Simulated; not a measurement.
**KAlO3: what a guessed cell relaxes into**

Where does this trial cell of KAlO3 go when cell and atoms are let free?

Program: an electronic-structure code. Level of theory: DFT PBE, scalar-relativistic, plane waves, PAW. These are calculated values, not measurements.

**1. The starting structure**

It takes space group R-3m (No. 166, trigonal). The conventional cell has a = 4.664 Å, b = 4.664 Å, c = 12.453 Å, α = 90.00°, β = 90.00°, γ = 120.00°. K (site symmetry -3m) is surrounded by 6 O at 2.47 Å. Around Al (site symmetry -3m) lie 6 O at 2.33 Å. O (site symmetry 2/m) has 2 Al at 2.33 Å and 4 O at 2.33 Å and 2 K at 2.47 Å as nearest neighbours.

Coordinates:

```cif
data_structure
_symmetry_space_group_name_H-M 'P 1'
_symmetry_Int_Tables_number 1
_cell_length_a 4.9481
_cell_length_b 4.9481
_cell_length_c 4.9481
_cell_angle_alpha 56.239
_cell_angle_beta 56.239
_cell_angle_gamma 56.239
_cell_volume 78.21
loop_
_atom_site_label
_atom_site_type_symbol
_atom_site_fract_x
_atom_site_fract_y
_atom_site_fract_z
_atom_site_occupancy
K1 K 0.50000 0.50000 0.50000 1
Al1 Al 0.00000 0.00000 0.00000 1
O1 O 0.50000 0.50000 0.00000 1
O2 O 0.00000 0.50000 0.50000 1
O3 O 0.50000 0.00000 0.50000 1
```

Recipe of the guess: random cell by space group and Wyckoff sites (R-3m, No. 166). The dimensions are guesses.

**2. Probe: one point on a coarse mesh**

Contents of input.yaml:

```yaml
crystal:
  lattice:
    - [2.332082, 1.34642817, 4.15115416]
    - [-2.332082, 1.34642817, 4.15115416]
    - [0.0, -2.69285635, 4.15115416]
  atoms:
    - { symbol: K, position: [0.5, 0.5, 0.5] }
    - { symbol: Al, position: [0.0, 0.0, 0.0] }
    - { symbol: O, position: [0.5, 0.5, 0.0] }
    - { symbol: O, position: [0.0, 0.5, 0.5] }
    - { symbol: O, position: [0.5, 0.0, 0.5] }
basis:
  ecutwfc: 420
kpoints:
  mp_grid: { grid: [6, 6, 6] }
hamiltonian:
  xc: pbe
scf:
  occupations: { method: gaussian, width: 0.1 }
  lower_state_search: "off"
output:
  forces: true
  stress: true
  eigenvalues: true
```

On the command line:

```sh
dft run input.yaml --threads 1 --pin off --max-ram 2560MiB --backend cpu --events-out ev --progress --plain --runs-dir out
```

What it wrote (excerpt; [...] marks lines left out):

```text
Warning: RAYON_NUM_THREADS=1 ignored (pool sized by the plan → 1); use --threads N
[...]
Pseudopotentials: kind: paw
Pseudopotential: K, paw, valence charge 9, recommended cutoff 420 eV (normal), K.paw
Pseudopotential: Al, paw, valence charge 3, recommended cutoff 420 eV (normal), Al.paw
Pseudopotential: O, paw, valence charge 6, recommended cutoff 420 eV (normal), O.paw
Functional definition: PBE
[...]
Crystal: 5 atoms, lattice volume = 78.207 Å³
Basis set: ecut = 420 eV, 1525 PW (Γ), exchange–correlation on 72×72×72 points (8 copies of the dense FFT grid, shifted against one another)
Bands: 20, of which v1, the nominal top of the filled ones, is band 15 counted from 1 (14 counted from 0)
Symmetry: 12 space group operations
Space group: R-3m (ITA 166), of the structure as read, at distance tolerance 4.3e-5 Å
k-points: 32 of 216
[...]
SCF iter   1: F=—  HF=-3771.103413 eV  |F-HF|=—  |Δ(HF+E_count)|=         —  Δρ=1.49e-2  dr2=1.26e-1  ethr=1.77e-3  ⟨swp⟩=5.9  Hψ=3407  notcnv=0
[...]
SCF iter   7: F=-3771.073268 eV  HF=-3771.073268 eV  |F-HF|=4.43e-9  |Δ(HF+E_count)|=   5.86e-7  Δρ=1.91e-6  dr2=1.97e-9  ethr=3.33e-10  ⟨swp⟩=8.5  Hψ=3239  notcnv=0
[...]
SCF converged after 7 iterations
Free energy (F): -3771.073268 eV
[...]
E sigma→0 (E₀):  -3771.073007 eV
Entropy (-TS):   -0.000521 eV (-0.104 meV/atom)
Fermi energy:    4.214978 eV
[...]
--- Forces (eV/Å), atoms counted from 1 ---
  atom   1  K     -0.00000000     0.00000000     0.00000000
  atom   2  Al    -0.00000000    -0.00000000    -0.00000000
  atom   3  O     -0.00000000     0.00000000    -0.00000000
  atom   4  O      0.00000000     0.00000000     0.00000000
  atom   5  O     -0.00000000     0.00000000     0.00000000
[...]
--- Stress (GPa, compression-positive) ---
      -13.988998       0.000000       0.000000
        0.000000     -13.988998      -0.000000
        0.000000      -0.000000      16.273414
  P = ⅓ Tr σ = -3.9015 GPa (-39.015 kbar)
--- Band table (eV; the first three rows and the last of 32) ---
  k-point 0: bands = ["-23.5004", "-13.9148", "-11.7627", "-11.7627", "-7.3926", "-7.2448", "-7.2448", "-0.4246", "-0.4246", "-0.2921", "2.0868", "2.4640", "3.3421", "3.3421", "4.0754", "5.0876", "5.0876", "8.3759", "9.7798", "10.5598"]
[...]
```

Wall time 3.6 s (1 thread of Intel Xeon Platinum 8259CL at 2.50GHz (Skylake/Cascade Lake), shared host); peak memory 0.42 GiB.

From the probe: pressure -3.9 GPa, largest force 0.00 eV/Å, gap on this mesh 0.29 eV. A guess like this is first relaxed loosely on the coarse mesh.

**3. Coarse relaxation**

input.yaml, as its differences from that of step 2:

```diff
@@ -24 +24,6 @@
   eigenvalues: true
+relax:
+  adjacent_minimum: "off"
+  f_tol: 0.04
+  max_steps: 70
+  cell: { stress_tol: 0.4 }
```

On the command line:

```sh
dft run input.yaml --threads 1 --pin off --max-ram 2560MiB --backend cpu --events-out ev --progress --plain --runs-dir out
```

What it wrote:

```text
Warning: RAYON_NUM_THREADS=1 ignored (pool sized by the plan → 1); use --threads N
Engine: dft, x86_64-unknown-linux-gnu
[... 5 set-up lines as earlier in the session ...]
  parameter kappa = 0.804
  parameter beta = 0.06672455060314922
  exchange = pbe_x(kappa = kappa, mu = beta*pi^2/3)
  correlation = pbe_c(beta = beta)
Crystal: 5 atoms, lattice volume = 78.207 Å³
Basis set: ecut = 420 eV, 1525 PW (Γ), exchange–correlation on 72×72×72 points (8 copies of the dense FFT grid, shifted against one another)
Bands: 20, of which v1, the nominal top of the filled ones, is band 15 counted from 1 (14 counted from 0)
[... 2 set-up lines as earlier in the session ...]
k-points: 32 of 216
Non-local potential: K, projectors of the file, l = 0: 3, l = 1: 2, l = 2: 2
Non-local potential: Al, projectors of the file, l = 0: 2, l = 1: 2, l = 2: 1
Non-local potential: O, projectors of the file, l = 0: 2, l = 1: 2, l = 2: 1
PAW form: soft (Blöchl's): semilocal exchange-correlation on the pseudo side does not see the compensation charge
PAW one-centre angular grid: K, 110 points (default); XC on 64 Gauss nodes
PAW one-centre angular grid: Al, 110 points (default); XC on 64 Gauss nodes
PAW one-centre angular grid: O, 110 points (default); XC on 64 Gauss nodes
Initial density: superposition of atomic densities (neutral atoms: chi_scale 0, normalization atom), corrected by the library's trained network
Initial wavefunctions: pseudopotential atomic-orbital guess
Functional: x = pbe(κ = 0.804, μ = 0.2195149727645171), c = pbe(β = 0.06672455060314922)
SCF iter   1: F=—  HF=-3771.103413 eV  |F-HF|=—  |Δ(HF+E_count)|=         —  Δρ=1.49e-2  dr2=1.26e-1  ethr=1.77e-3  ⟨swp⟩=5.9  Hψ=3407  notcnv=0
preconditioner: auto → none  [insulator: Δε(μ)=0.417 eV  Ē_g=11.034 eV  σ=0.100 eV  W_gap=1.00  n_scr=14 (ndim 8)  ℏωp=22.2 eV  f_vac=0.107  D(μ)=0.01/eV (n_scr^D=0)  ε∞_Penn≈5.1]
SCF iter   2: F=—  HF=-3771.092071 eV  |F-HF|=—  |Δ(HF+E_count)|=   1.13e-2  Δρ=1.11e-2  dr2=8.90e-2  ethr=4.21e-4  ⟨swp⟩=2.0  Hψ=1260  notcnv=0  defer=30
SCF iter   3: F=—  HF=-3771.073407 eV  |F-HF|=—  |Δ(HF+E_count)|=   1.87e-2  Δρ=3.89e-3  dr2=3.81e-3  ethr=2.97e-4  ⟨swp⟩=2.0  Hψ=960  notcnv=0  defer=30
SCF iter   4: F=—  HF=-3771.073147 eV  |F-HF|=—  |Δ(HF+E_count)|=   2.61e-4  Δρ=6.62e-4  dr2=7.90e-5  ethr=1.27e-5  ⟨swp⟩=2.7  Hψ=1054  notcnv=0  defer=30
SCF iter   5: F=—  HF=-3771.073257 eV  |F-HF|=—  |Δ(HF+E_count)|=   1.10e-4  Δρ=9.13e-5  dr2=2.88e-6  ethr=2.63e-7  ⟨swp⟩=2.2  Hψ=1004  notcnv=0  defer=30
SCF iter   6: F=—  HF=-3771.073267 eV  |F-HF|=—  |Δ(HF+E_count)|=   1.01e-5  Δρ=1.42e-5  dr2=1.32e-7  ethr=9.60e-9  ⟨swp⟩=2.0  Hψ=988  notcnv=0  defer=30
SCF iter   7: F=-3771.073268 eV  HF=-3771.073268 eV  |F-HF|=4.42e-9  |Δ(HF+E_count)|=   5.85e-7  Δρ=1.91e-6  dr2=1.99e-9  ethr=3.33e-10  ⟨swp⟩=8.5  Hψ=3239  notcnv=0
SCF 1 converged in 7 iterations: F = -3771.073268 eV  dr2 = 1.99e-9
relax step   1: F+E_penalty+E_count = -3771.07326781 eV  Δ(F+E_penalty+E_count) = +0.000e0 eV  max|allowed force component| = 4.249e-29 eV/Å  Δτ_max = 0.0000 Å  P = -3.902 GPa  Ω = 78.207 Å³  (7 SCF iters, dr2 threshold 1.00e-7 eV, accepted)
Crystal: 5 atoms, lattice volume = 77.181 Å³
Basis set: ecut = 420 eV, 1533 PW (Γ), exchange–correlation on 72×72×72 points (8 copies of the dense FFT grid, shifted against one another)
Initial density: handed on by an earlier stage of this run
Initial wavefunctions: those handed on with the density
iter 1 solved again at ethr=9.36e-5 eV; its pass at ethr=3.10e-3 eV (dr2=2.81e-2 eV) is discarded
SCF iter   1: F=—  HF=-3771.774902 eV  |F-HF|=—  |Δ(HF+E_count)|=         —  Δρ=8.39e-3  dr2=2.84e-2  ethr=9.36e-5  ⟨swp⟩=1.0  Hψ=3988  notcnv=0
preconditioner: auto → none  [insulator: Δε(μ)=0.378 eV  Ē_g=11.423 eV  σ=0.100 eV  W_gap=0.99  n_scr=14 (ndim 8)  ℏωp=22.4 eV  f_vac=0.112  D(μ)=0.02/eV (n_scr^D=0)  ε∞_Penn≈4.8]
SCF iter   2: F=—  HF=-3771.770715 eV  |F-HF|=—  |Δ(HF+E_count)|=   4.19e-3  Δρ=4.04e-3  dr2=1.32e-2  ethr=9.36e-5  ⟨swp⟩=2.0  Hψ=1218  notcnv=0
SCF iter   3: F=—  HF=-3771.768678 eV  |F-HF|=—  |Δ(HF+E_count)|=   2.04e-3  Δρ=2.33e-3  dr2=2.35e-3  ethr=4.39e-5  ⟨swp⟩=2.0  Hψ=865  notcnv=0
SCF iter   4: F=—  HF=-3771.768500 eV  |F-HF|=—  |Δ(HF+E_count)|=   1.78e-4  Δρ=9.40e-4  dr2=3.22e-4  ethr=7.83e-6  ⟨swp⟩=1.9  Hψ=990  notcnv=0
SCF iter   5: F=—  HF=-3771.768535 eV  |F-HF|=—  |Δ(HF+E_count)|=   3.53e-5  Δρ=1.96e-4  dr2=1.24e-5  ethr=1.07e-6  ⟨swp⟩=2.6  Hψ=1070  notcnv=0
SCF iter   6: F=-3771.768540 eV  HF=-3771.768540 eV  |F-HF|=1.07e-7  |Δ(HF+E_count)|=   4.62e-6  Δρ=2.04e-5  dr2=1.49e-7  ethr=1.67e-9  ⟨swp⟩=4.4  Hψ=3326  notcnv=0
SCF 2 converged in 6 iterations: F = -3771.768540 eV  dr2 = 1.49e-7
relax step   2: F+E_penalty+E_count = -3771.76854019 eV  Δ(F+E_penalty+E_count) = -6.953e-1 eV  max|allowed force component| = 2.004e-29 eV/Å  Δτ_max = 0.0000 Å  P = -3.650 GPa  Ω = 77.181 Å³  energy of the carried Pulay correction = -2.351e-4 eV  (6 SCF iters, dr2 threshold 5.00e-7 eV, accepted)
Crystal: 5 atoms, lattice volume = 72.699 Å³
Basis set: ecut = 420 eV, 1437 PW (Γ), exchange–correlation on 72×72×72 points (8 copies of the dense FFT grid, shifted against one another)
iter 1 solved again at ethr=2.08e-4 eV; its pass at ethr=3.10e-3 eV (dr2=6.23e-2 eV) is discarded
SCF iter   1: F=—  HF=-3772.347404 eV  |F-HF|=—  |Δ(HF+E_count)|=         —  Δρ=1.28e-2  dr2=6.23e-2  ethr=2.08e-4  ⟨swp⟩=1.0  Hψ=4189  notcnv=0
preconditioner: auto → none  [insulator: Δε(μ)=0.329 eV  Ē_g=11.980 eV  σ=0.100 eV  W_gap=0.98  n_scr=14 (ndim 8)  ℏωp=23.0 eV  f_vac=0.107  D(μ)=0.06/eV (n_scr^D=0)  ε∞_Penn≈4.7]
SCF iter   2: F=—  HF=-3772.336678 eV  |F-HF|=—  |Δ(HF+E_count)|=   1.07e-2  Δρ=5.91e-3  dr2=2.93e-2  ethr=2.08e-4  ⟨swp⟩=2.0  Hψ=1232  notcnv=0
SCF iter   3: F=—  HF=-3772.331256 eV  |F-HF|=—  |Δ(HF+E_count)|=   5.42e-3  Δρ=3.45e-3  dr2=5.02e-3  ethr=9.76e-5  ⟨swp⟩=2.1  Hψ=979  notcnv=0
SCF iter   4: F=—  HF=-3772.330515 eV  |F-HF|=—  |Δ(HF+E_count)|=   7.41e-4  Δρ=1.32e-3  dr2=6.85e-4  ethr=1.67e-5  ⟨swp⟩=1.9  Hψ=1032  notcnv=0
SCF iter   5: F=—  HF=-3772.330460 eV  |F-HF|=—  |Δ(HF+E_count)|=   5.45e-5  Δρ=2.46e-4  dr2=2.29e-5  ethr=2.28e-6  ⟨swp⟩=2.4  Hψ=1015  notcnv=0
SCF iter   6: F=—  HF=-3772.330476 eV  |F-HF|=—  |Δ(HF+E_count)|=   1.60e-5  Δρ=2.25e-5  dr2=1.80e-7  ethr=1.67e-9  ⟨swp⟩=5.2  Hψ=3467  notcnv=0
SCF iter   7: F=-3772.330476 eV  HF=-3772.330476 eV  |F-HF|=4.44e-9  |Δ(HF+E_count)|=   8.89e-8  Δρ=2.16e-6  dr2=2.19e-9  ethr=6.01e-10  ⟨swp⟩=2.1  Hψ=2197  notcnv=0
SCF 3 converged in 7 iterations: F = -3772.330476 eV  dr2 = 2.19e-9
relax step   3: F+E_penalty+E_count = -3772.33047640 eV  Δ(F+E_penalty+E_count) = -5.619e-1 eV  max|allowed force component| = 1.693e-28 eV/Å  Δτ_max = 0.0000 Å  P = +1.416 GPa  Ω = 72.699 Å³  energy of the carried Pulay correction = +9.941e-3 eV  (7 SCF iters, dr2 threshold 5.00e-7 eV, accepted)
[... from here on, the SCF cycles and remarks between the steps are left out ...]
relax step   4: F+E_penalty+E_count = -3772.44044777 eV  Δ(F+E_penalty+E_count) = -1.100e-1 eV  max|allowed force component| = 1.818e-28 eV/Å  Δτ_max = 0.0000 Å  P = +0.830 GPa  Ω = 73.841 Å³  energy of the carried Pulay correction = +3.383e-3 eV  (6 SCF iters, dr2 threshold 5.00e-7 eV, accepted)
relax step   5: F+E_penalty+E_count = -3772.44166116 eV  Δ(F+E_penalty+E_count) = -1.213e-3 eV  max|allowed force component| = 1.110e-28 eV/Å  Δτ_max = 0.0000 Å  P = -0.174 GPa  Ω = 74.787 Å³  energy of the carried Pulay correction = -2.654e-4 eV  (5 SCF iters, dr2 threshold 5.00e-7 eV, accepted)
relax step   6: F+E_penalty+E_count = -3772.54279840 eV  Δ(F+E_penalty+E_count) = -1.011e-1 eV  max|allowed force component| = 1.616e-28 eV/Å  Δτ_max = 0.0000 Å  P = +1.182 GPa  Ω = 74.787 Å³  stress off target by 3.94e0 GPa  SCF on the basis re-selected at this cell (its energy is not comparable with the rows above)  (6 SCF iters)
relax step   7: F+E_penalty+E_count = -3772.56818171 eV  Δ(F+E_penalty+E_count) = -2.538e-2 eV  max|allowed force component| = 5.723e-29 eV/Å  Δτ_max = 0.0000 Å  P = +0.781 GPa  Ω = 75.946 Å³  energy of the carried Pulay correction = -4.520e-3 eV  (6 SCF iters, dr2 threshold 5.00e-7 eV, accepted)
relax step   8: F+E_penalty+E_count = -3772.56862244 eV  Δ(F+E_penalty+E_count) = -4.407e-4 eV  max|allowed force component| = 5.028e-29 eV/Å  Δτ_max = 0.0000 Å  P = -0.136 GPa  Ω = 77.242 Å³  energy of the carried Pulay correction = -8.838e-3 eV  (5 SCF iters, dr2 threshold 5.00e-7 eV, accepted)
relax step   9: F+E_penalty+E_count = -3772.58228317 eV  Δ(F+E_penalty+E_count) = -1.366e-2 eV  max|allowed force component| = 8.751e-29 eV/Å  Δτ_max = 0.0000 Å  P = +0.136 GPa  Ω = 77.242 Å³  stress off target by 4.00e-1 GPa  SCF on the basis re-selected at this cell (its energy is not comparable with the rows above)  (6 SCF iters)
relax step  10: F+E_penalty+E_count = -3772.58186056 eV  Δ(F+E_penalty+E_count) = +4.226e-4 eV  max|allowed force component| = 1.641e-29 eV/Å  Δτ_max = 0.0000 Å  P = +0.059 GPa  Ω = 77.483 Å³  energy of the carried Pulay correction = -8.598e-4 eV  (5 SCF iters, dr2 threshold 4.00e-7 eV, accepted)
iter 1 solved again at ethr=1.09e-7 eV; its pass at ethr=3.10e-3 eV (dr2=3.26e-5 eV) is discarded
SCF iter   1: F=—  HF=-3772.582599 eV  |F-HF|=—  |Δ(HF+E_count)|=         —  Δρ=5.31e-5  dr2=1.59e-7  ethr=1.09e-7  ⟨swp⟩=2.6  Hψ=4997  notcnv=0
preconditioner: auto → none  [insulator: Δε(μ)=0.408 eV  Ē_g=11.899 eV  σ=0.100 eV  W_gap=1.00  n_scr=14 (ndim 8)  ℏωp=22.3 eV  f_vac=0.113  D(μ)=0.02/eV (n_scr^D=0)  ε∞_Penn≈4.5]
SCF iter   2: F=—  HF=-3772.582650 eV  |F-HF|=—  |Δ(HF+E_count)|=   5.14e-5  Δρ=2.70e-5  dr2=1.07e-7  ethr=5.29e-10  ⟨swp⟩=2.0  Hψ=1088  notcnv=0
SCF iter   3: F=—  HF=-3772.582660 eV  |F-HF|=—  |Δ(HF+E_count)|=   1.01e-5  Δρ=1.54e-5  dr2=5.65e-8  ethr=3.56e-10  ⟨swp⟩=2.0  Hψ=892  notcnv=0
SCF iter   4: F=-3772.582664 eV  HF=-3772.582664 eV  |F-HF|=1.99e-8  |Δ(HF+E_count)|=   3.55e-6  Δρ=1.27e-6  dr2=3.72e-10  ethr=1.07e-11  ⟨swp⟩=3.2  Hψ=2626  notcnv=0
SCF 11 converged in 4 iterations: F = -3772.582664 eV  dr2 = 3.72e-10
relax step  11: F+E_penalty+E_count = -3772.58266395 eV  Δ(F+E_penalty+E_count) = -8.034e-4 eV  max|allowed force component| = 4.081e-29 eV/Å  Δτ_max = 0.0000 Å  P = +0.065 GPa  Ω = 77.483 Å³  stress off target by 9.36e-2 GPa  SCF on the basis re-selected at this cell (its energy is not comparable with the rows above)  (4 SCF iters)
basis re-selected at this cell: Δ(F+E_penalty+E_count) = -8.034e-4 eV, ΔP = +0.007 GPa vs the last step (what re-selecting the basis moved, of the pressure what is left beyond the Pulay correction that the steps carried, after the strain that the cell walked since its last selection, with what the two solves' SCF thresholds leave and, on support functions, any second-order correction that the steps lacked; it is no measure of the basis error at this ecutwfc). This SCF's stress stands 9.36e-2 GPa from its target on what of the cell is left free (relax.cell.stress_tol is 4.00e-1 GPa) and its largest allowed force component is 4.08e-29 eV/Å (relax.f_tol is 4.00e-2 eV/Å): within both
SCF converged after 4 iterations
Free energy (F): -3772.582664 eV
Harris-Foulkes:  -3772.582664 eV  (|F-HF|=1.99e-8)
Internal energy: -3772.582580 eV  (E = F + TS)
E sigma→0 (E₀):  -3772.582622 eV
Entropy (-TS):   -0.000084 eV (-0.017 meV/atom)
Fermi energy:    5.728185 eV
--- Per-component energies (eV) ---
  E_band       = -140.221120
  E_kinetic    = 795.169183
  E_local      = -1995.154330  (includes V_loc(G=0)·N_el)
  E_nonlocal   = 166.079878
  E_hartree    = 751.445237
  E_xc         = -394.894485
  E_vxc        = -474.565080  (∫ρ·V_xc dr)
  E_paw        = -1718.920742  (= ΣΔE_a)
  E_vpaw       = -134.647605  (= ΣTr[D̂ρ^β])
  E_aug_tail   = 0.006758  (compensation charges beyond the density's cutoff)
  E_ewald      = -1376.314078
  E_smearing   = -0.000084  (= −TS)
  E_closure    = -0.000000  (closes the sum)
  Σ components = -3772.582664   (vs F -3772.582664, Δ=0.00e0)
--- Forces (eV/Å), atoms counted from 1 ---
  atom   1  K      0.00000000     0.00000000    -0.00000000
  atom   2  Al     0.00000000     0.00000000     0.00000000
  atom   3  O      0.00000000     0.00000000     0.00000000
  atom   4  O     -0.00000000     0.00000000    -0.00000000
  atom   5  O      0.00000000     0.00000000     0.00000000
  max |Σ_I F_I| component: 4.84e-29 eV/Å
--- Stress (GPa, compression-positive) ---
        0.051006      -0.000000       0.000000
       -0.000000       0.051006      -0.000000
        0.000000      -0.000000       0.093590
  P = ⅓ Tr σ = 0.0652 GPa (0.652 kbar)
--- Band table (eV; the first three rows and the last of 32) ---
  k-point 0: bands = ["-24.7278", "-14.6179", "-10.8280", "-10.8280", "-8.2909", "-8.2909", "-8.1957", "-1.1591", "-0.8020", "-0.8020", "0.8631", "3.9746", "3.9746", "4.0203", "5.5267", "7.0388", "7.0388", "8.9318", "9.4368", "10.9507"]
  k-point 1: bands = ["-24.7244", "-14.4501", "-11.1913", "-10.8651", "-8.3266", "-8.3001", "-8.1470", "-1.1050", "-0.5784", "-0.4400", "0.9876", "3.6848", "3.9331", "4.5729", "5.0929", "6.5119", "6.9367", "8.4075", "9.6016", "11.3533"]
  k-point 2: bands = ["-24.7176", "-13.9836", "-12.0013", "-10.9371", "-8.4004", "-8.3187", "-8.0635", "-1.5123", "0.5487", "0.7506", "1.3847", "2.9569", "3.8479", "3.8843", "4.7048", "6.3260", "6.8380", "7.5164", "10.7427", "11.2599"]
  k-point 31: bands = ["-24.7247", "-14.6852", "-10.8513", "-10.8513", "-8.2401", "-8.2401", "-7.9260", "-1.2540", "-0.8315", "-0.8315", "0.1531", "3.7985", "3.7985", "5.1407", "5.5276", "6.6881", "7.0366", "7.0366", "11.6139", "11.6139"]
--- Relaxed structure (8 steps of the walk, 8 accepted, 3 SCFs on fresh bases) ---
  F+E_penalty+E_count = -3772.58266395 eV   max|allowed force component| = 4.081e-29 eV/Å   (the final SCF, on the basis selected at the relaxed cell)
  cell:  # Å, volume = 77.4826 Å³
    - [2.1120615096760083, 1.2193992791433224, 5.014183359223166]
    - [-2.1120615096760083, 1.2193992791433224, 5.014183359223166]
    - [-3.2016131943133156e-33, -2.4387985643261496, 5.014183357754419]
  atoms:
    - { symbol: K, position: [0.5, 0.5, 0.5000000000000001] }
    - { symbol: Al, position: [-4.868417109768876e-35, -2.294114515717241e-35, -9.124063175918775e-35] }
    - { symbol: O, position: [0.5, 0.5, 5.551115123125783e-17] }
    - { symbol: O, position: [0.0, 0.5, 0.5000000000000001] }
    - { symbol: O, position: [0.5, 0.0, 0.5000000000000001] }
```

Wall time 39 s (1 thread of Intel Xeon Platinum 8259CL at 2.50GHz (Skylake/Cascade Lake), shared host); peak memory 0.45 GiB.

The steps of the relaxation:

| step | E - E(step 1) (eV/cell) | largest force component (eV/Å) | pressure (GPa) | volume (Å³) |
| --- | --- | --- | --- | --- |
| 1 | 0.0000 | 0.0000 | -3.90 | 78.21 |
| 2 | -0.6953 | 0.0000 | -3.65 | 77.18 |
| 3 | -1.2572 | 0.0000 | 1.42 | 72.70 |
| 4 | -1.3672 | 0.0000 | 0.83 | 73.84 |
| 5 | -1.3684 | 0.0000 | -0.17 | 74.79 |
| 6 | -1.4695 | 0.0000 | 1.18 | 74.79 |
| 7 | -1.4949 | 0.0000 | 0.78 | 75.95 |
| 8 | -1.4954 | 0.0000 | -0.14 | 77.24 |
| 9 | -1.5090 | 0.0000 | 0.14 | 77.24 |
| 10 | -1.5086 | 0.0000 | 0.06 | 77.48 |
| 11 | -1.5094 | 0.0000 | 0.07 | 77.48 |

Step 1 is the start. Steps 6, 9, 11 each repeat the geometry before them on a plane-wave basis chosen anew, so the energy can jump there without any move.

Lengths and angles in the start's conventional setting:

|  | before | after | change |
| --- | --- | --- | --- |
| a (Å) | 4.664 | 4.224 | -9.4 % |
| b (Å) | 4.664 | 4.224 | -9.4 % |
| c (Å) | 12.453 | 15.043 | +20.8 % |
| volume (Å³/atom) | 15.64 | 15.50 | -0.9 % |
| shortest distance (Å) | 2.332 | 2.112 | -9.4 % |
| space group (0.01 Å) | R-3m | R-3m | same |

Forces and stress were held to the start's 12 operations: a distortion of lower symmetry was not tested.

[end of part 1 of 2]
